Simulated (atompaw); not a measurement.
**A PAW (atompaw) potential for chlorine, from input to tests**

Task: generate the file, and judge it by its logarithmic derivatives, its ghosts and its cutoff.

Program: atompaw 4.2.0.5. Reference atom: PBE, scalar-relativistic, spherical and spin-unpolarised. All values are calculated.

**1. The atom and the settings**

The settings as typed:

* element: chlorine (Cl, Z = 17)
* type: PAW
* frozen core: [Ne]
* valence charge: 7
* reference configuration: 3s2 3p5
* partial waves: 3s (bound): rc 1.45 bohr; 3s channel at 3.75 Ry: rc 1.45 bohr; 3p (bound): rc 1.35 bohr; 3p channel at -0.1 Ry: rc 1.35 bohr; 3d channel at 0.05 Ry: rc 1.45 bohr
* local potential: ultrasoft scheme with l = 3 at 0 Ry, radius 1.30 bohr
* core correction: smooth core density matched at 1.25 bohr
* augmentation charge: sinc compensation charge, radius 1.20 bohr; PAW radius 1.45 bohr; waves and projectors: custom rrkj gramschmidtortho

The nodes and maxima of the atom's own shells, from an earlier all-electron run, set the scale for the radii.

All-electron outer shells of the reference configuration (PBE, scalar-relativistic, ld1.x):

```
shell  level (eV)  outermost node (bohr)  outermost maximum (bohr)
   2s     -252.70                   0.12                      0.36
   2p     -191.63                      –                      0.30
   3s      -20.69                   0.55                      1.29
   3p       -8.59                   0.53                      1.43
```

**2. The generation run**

The input, Cl.input:

```
Cl 17
GGA-PBE scalarrelativistic loggrid 1500 logderivrange -4 5 226
3 3 0 0 0 0
3 1 5
0 0 0
c
c
v
c
v
2
1.45 1.20 1.30 1.25
y
3.75
n
y
-0.1
n
y
0.05
n
custom rrkj gramschmidtortho sinc
3 0 ultrasoft
1.45
1.45
1.35
1.35
1.45
PWSCFOUT
UPFDX 0.0125d0 UPFXMIN -7.d0 UPFZMESH 17.d0
END
```

On the command line:

```
$ atompaw < Cl.input > Cl.log
```

Output in the file Cl (summary file):

```text
 Completed calculations for Cl (AE)

 Exchange-correlation type: GGA, Perdew-Burke-Ernzerhof

 Radial integration grid is logarithmic 
 r0 =   4.7245608E-04 h =   8.0317534E-03   n =      1500 rmax =   8.0000000E+01

 Scalar relativistic calculation

 AEatom converged in  30 iterations
   nz     =  17.00
   delta  =       4.600840740859E-17

 All Electron Orbital energies:         
  n  l      occupancy      energy
  1  0      2.0000000E+00 -2.0221738E+02
  2  0      2.0000000E+00 -1.8572892E+01
  3  0      2.0000000E+00 -1.5208346E+00
  2  1      6.0000000E+00 -1.4084503E+01
  3  1      5.0000000E+00 -6.3173377E-01

 Total energy
   Total                    :     -922.86664882936452

 ---
 Completed calculations for Cl (SC)

 Exchange-correlation type: GGA, Perdew-Burke-Ernzerhof

 Radial integration grid is logarithmic 
 r0 =   4.7245608E-04 h =   8.0317534E-03   n =      1500 rmax =   8.0000000E+01

 Scalar relativistic calculation

 SCatom converged in   1 iterations
   nz     =  17.00
   delta  =       3.841433747573E-17

 Valence Electron Orbital energies:         
  n  l      occupancy      energy
   3  0      2.0000000E+00 -1.5208346E+00
   3  1      5.0000000E+00 -6.3173377E-01

 Total energy
   Total                    :     -922.86664883139144
   Valence                  :      -79.19778849909132

 PAW parameters: 
       lmax =            2
         rc =    1.4533374138829673     
        irc =         1001
   rc_shape =    1.2081210351370388     
    rc_vloc =    1.3091970412564662     
    rc_core =    1.2576444026125246     
   Vloc: Non norm-conserving form with l= 3;e=   0.0000E+00
   Projector type: RRKJ pseudization + Gram-Schmidt ortho.
   Sinc^2 compensation charge shape zeroed at   1.2081E+00

 Number of basis functions     5
 No.   n  nodes  l      Energy         Cp coeff         Occ
  1    3    2    0   -0.1520835E+01  0.1000000E+01  0.2000000E+01
  2  999    3    0    0.3750000E+01  0.4713713E-01  0.0000000E+00
  3    3    1    1   -0.6317338E+00  0.1000000E+01  0.5000000E+01
  4  999    2    1   -0.1000000E+00  0.7444951E-03  0.0000000E+00
  5  999    0    2    0.5000000E-01  0.1000000E+01  0.0000000E+00

 Eigenvalues of overlap operator (in the basis of projectors):
    1        5.23731925E-04
    2        1.17602199E+00
    3        1.73660560E+00
    4        4.61790723E+00
    5        8.33515875E+00

 Orbital leakage outside PAW augmentation regions
   orb  is_core?  %out_of_sphere
   1 0    T           0.00
   2 0    T           0.03
   3 0    F          50.25
   2 1    T           0.05
   3 1    F          64.61

 Summary of PAW energies
   Total valence energy     :    -79.19784007056261
   Smooth energy            :     39.36134073886181
   One center               :   -118.55918080942442
   Smooth kinetic           :     11.58867216603780
   Vloc energy              :      0.69660523352079
   Smooth exch-corr         :     -6.76252692934266
   One-center xc            :    -49.38127032621055

  Detected negative values for pseudo core + nhat
    which may cause trouble 
  Please try reducing rc_core and or adjusting compensation charge shape
```

It took 0.59 s on 1 thread of AMD EPYC 9R45, shared host.

All-electron and pseudo partial waves u(r) = r·R(r), from the program's wave files:

```csv
r (bohr),3p AE,3p PS
0.056,-0.0870,0.0041
0.112,-0.2202,0.0163
0.167,-0.3151,0.0359
0.223,-0.3576,0.0629
0.279,-0.3502,0.0963
0.335,-0.3043,0.1353
0.390,-0.2335,0.1779
0.446,-0.1451,0.2246
0.502,-0.0484,0.2736
0.558,0.0507,0.3236
0.613,0.1462,0.3729
0.669,0.2388,0.4222
0.725,0.3247,0.4698
0.781,0.4031,0.5150
0.837,0.4733,0.5573
0.892,0.5344,0.5956
0.948,0.5887,0.6310
1.004,0.6351,0.6626
1.060,0.6738,0.6904
1.115,0.7050,0.7141
1.171,0.7301,0.7343
1.227,0.7492,0.7506
1.283,0.7628,0.7630
1.338,0.7714,0.7714
1.394,0.7757,0.7757
1.450,0.7763,0.7763
```

**3. Scattering by logarithmic derivatives**

Taken from the files of the generation run. The phase is arctan(r·u′/u) with u = r·R, unwrapped, with energies in Ry. A pole is an energy at which the radial function vanishes at the test radius. The pseudo phase is shifted by a multiple of π to meet the all-electron one at the reference energy. Levels narrower than the energy grid can be missing from the poles. The last column is the largest difference on the grid between −1 and +1 Ry.

```tsv
channel	radius (bohr)	reference (Ry)	poles AE	poles PS	window around the reference with phases within 0.05 rad (Ry)	largest difference near zero (rad)
s	1.45	-1.52	3.92	3.92	the whole range	0.000
p	1.45	-0.63	none	none	the whole range	0.000
d	1.45	0.05	none	none	the whole range	0.002
```

Phases (rad) along the scan:

```csv
E (Ry),d AE,d PS,s AE,s PS
-4.00,1.233,1.234,0.928,0.927
-3.52,1.212,1.213,0.812,0.811
-3.04,1.188,1.189,0.641,0.641
-2.56,1.158,1.159,0.387,0.386
-2.08,1.122,1.122,0.028,0.028
-1.60,1.075,1.075,-0.382,-0.382
-1.12,1.013,1.013,-0.729,-0.729
-0.64,0.928,0.928,-0.973,-0.973
-0.16,0.804,0.804,-1.137,-1.137
0.32,0.616,0.616,-1.249,-1.249
0.80,0.322,0.323,-1.330,-1.330
1.28,-0.101,-0.095,-1.391,-1.391
1.76,-0.551,-0.540,-1.438,-1.438
2.24,-0.892,-0.878,-1.476,-1.476
2.72,-1.113,-1.099,-1.508,-1.508
3.20,-1.257,-1.242,-1.536,-1.536
3.68,-1.356,-1.340,-1.560,-1.560
4.16,-1.429,-1.411,-1.581,-1.581
4.64,-1.484,-1.466,-1.601,-1.601
```

**4. Cutoff and ghost test in a Bessel basis**

A separate test, outside the generator: the pseudo-atom's Hamiltonian at the reference potential is diagonalised in spherical Bessel functions j_l(qr) that vanish at 20 bohr, with q² up to the cutoff.

All-electron valence levels (Ry): 3s -1.5208, 3p -0.6317. The lowest levels of each channel (Ry) by cutoff; the last column sums, over occupied levels, occupation times the distance from the level at 400 Ry. A positive value at high cutoff is not a bound level.

```csv
cutoff (Ry),s #1,p #1,d #1,f #1,Σ f·Δε (mRy)
8,-1.5190,-0.5520,0.0745,0.1188,403.2
12,-1.5194,-0.6108,0.0744,0.1188,108.0
15,-1.5200,-0.6248,0.0744,0.1188,36.8
21,-1.5206,-0.6299,0.0743,0.1188,10.2
25,-1.5206,-0.6309,0.0743,0.1188,5.4
30,-1.5207,-0.6313,0.0743,0.1188,3.3
40,-1.5209,-0.6316,0.0743,0.1188,1.2
45,-1.5209,-0.6317,0.0743,0.1188,0.6
55,-1.5209,-0.6318,0.0743,0.1188,0.4
400,-1.5209,-0.6318,0.0743,0.1188,0.0
```

The sum stays within 10 mRy from 25 Ry and within 1 mRy from 45 Ry. The sum leaves out empty levels, which can need more. Ghost test: no level below the all-electron spectrum of its channel (s, p, d, f tested).

**5. Outcome**

| quantity | value |
| --- | --- |
| cutoffs for 10 and 1 mRy, occupied levels | 25 Ry and 45 Ry |
| bound ghosts | none found |
| largest phase difference near zero energy, channels read | 0.002 rad |
| lowest eigenvalue of the overlap (Bessel basis) | 0.467 (s) |
| share of valence orbitals outside the PAW sphere | 3s 50 %, 3p 65 % |
| UPF file | not written |

**Reading.** It counts as soft on the atom, with 25 Ry needed at the looser tolerance. The slowest occupied level is 3p: taken alone it needs 25 Ry to come within 1 mRy, against 15 Ry for 3s. The Bessel-basis test finds no level below the valence levels. Near zero energy the phases of the channels with partial waves agree within 0.002 rad. The pseudo core plus compensation charge is negative at some radii, so no UPF file was written. These are tests on the free atom; a crystal test is still owed.
